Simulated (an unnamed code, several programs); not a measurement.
An ordered 4-atom cell of Sr2SeS on the rocksalt lattice (P4/mmm), relaxed with r2SCAN in the unnamed code (plane waves, PAW): it is tetragonal, P4/mmm (No. 123); a = 4.358 Å, c = 6.163 Å in the conventional setting, 29.26 Å³ an atom. S has 6 Sr at 3.08 Å; Sr has 4 Se at 3.08 Å and 2 S at 3.08 Å; Se has 6 Sr at 3.08 Å; Sr has 4 S at 3.08 Å and 2 Se at 3.08 Å. The calculation is spin-unpolarised, and the structure need not be a phase that has been made.

```tsv
V (Å³/atom)	E (meV/atom)
27.501	17.62
28.378	4.16
29.256	0.00
31.012	14.34
```

Q: Pass a cubic E = c₀ + c₁u + c₂u² + c₃u³, with u = V − 29.037 Å³, through these points.

A: c₀ = 0.24, c₁ = -2.252, c₂ = 5.400, c₃ = -0.3265 (meV and Å³).

Q: Where is the minimum, and what bulk modulus follows?

A: dE/du = 0 at u = +0.213, so V₀ = 29.25 Å³. B = V₀ d²E/dV² = 29.25 × (2c₂ + 6c₃u) = 29.25 × 10.384 = 304 meV/Å³, and 1 meV/Å³ is 0.16022 GPa: 49 GPa. A third-order Birch-Murnaghan fit to all five points gives 29.25 Å³ and 48 GPa.

Q: Predict the energy and the pressure at the withheld volume, 30.134 Å³.

A: With u = +1.097: E ≈ 3.84 meV and P = −dE/dV ≈ -1.35 GPa. The run gives 3.78 meV and, from its stress, -1.34 GPa.

Cost: 5 of the runs behind this (r2SCAN single point; inputs of 4 atoms) needed 5.7 to 7.8 s of wall time each (median 6.1 s), on 2 threads of Arm Neoverse V2. Launch command: `dft run input.yaml --threads 2 --pin off --max-ram 2764MiB --backend cpu --events-out ev --progress --plain --runs-dir out`. The hosts were shared with other jobs. The unnamed code was a development build.
